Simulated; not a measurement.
**YAs: a single-point run**

Aim: a sound single-point run of YAs. The structure is shown as the input types it.

Computed with an electronic-structure code (density functional or hybrid calculation with the settings of its input, plane waves (as first typed), unless a step's input says otherwise).

2 further runs of the same task are left out: 2 that didn't finish.

### 1 The starting structure

The structure is cubic, space group Fm-3m (No. 225). The conventional cell has a = 5.826 Å, b = 5.826 Å, c = 5.826 Å, α = 90.00°, β = 90.00°, γ = 90.00°. Around Y (site symmetry m-3m) lie 6 As at 2.91 Å. Around As (site symmetry m-3m) lie 6 Y at 2.91 Å.

The input asks for a charge of +2 e on the cell.

Structure file:

```cif
data_structure
_symmetry_space_group_name_H-M 'Fm-3m'
_symmetry_Int_Tables_number 225
_cell_length_a 5.8256
_cell_length_b 5.8256
_cell_length_c 5.8256
_cell_angle_alpha 90.000
_cell_angle_beta 90.000
_cell_angle_gamma 90.000
_cell_volume 197.71
loop_
_atom_site_label
_atom_site_type_symbol
_atom_site_symmetry_multiplicity
_atom_site_Wyckoff_symbol
_atom_site_fract_x
_atom_site_fract_y
_atom_site_fract_z
_atom_site_occupancy
Y1 Y 4 a 0.00000 0.00000 0.00000 1
As1 As 4 b 0.50000 0.00000 0.00000 1
```

### 2 The calculation

Input file input.yaml:

```yaml
crystal:
  lattice:
    - [0.0, 2.9128000809, 2.9128000809]
    - [2.9128000809, 0.0, 2.9128000809]
    - [2.9128000809, 2.9128000809, 0.0]
  atoms:
    - { symbol: "Y", position: [0.0, 0.0, 0.0] }
    - { symbol: As, position: [0.5, 0.5, 0.5] }
kpoints:
  mp_grid: { grid: [6, 6, 6] }
hamiltonian:
  xc: r2scan
scf:
  occupations: { method: fermi_dirac, width: 0.02 }
  n_extra_bands: 4
  max_iter: 69
output:
  forces: true
  stress: true
  eigenvalues: true
total_charge: 2
```

Command:

```sh
$ dft run input.yaml --threads 4 --pin off --max-ram 3686MiB --backend cpu --events-out ev --progress --plain --runs-dir out
```

Q: Will this input give a usable result? If not, why, and what should change?

The program finished normally. It gives a pressure of 33 GPa, which is large; a structure far from rest gives such values too, whatever the setting.

Look at the input: total_charge is 2. The net charge is not the one intended, so the run treats another number of electrons.

Run again and compare: delete total_charge (the default then holds).

Two timed runs behind this (inputs of 2 atoms) needed 1.1 s of wall time each, on 4 threads of Arm Neoverse V2. Among them: r2SCAN single point, 1.1 s. The hosts were shared with other jobs. The program was a development build.
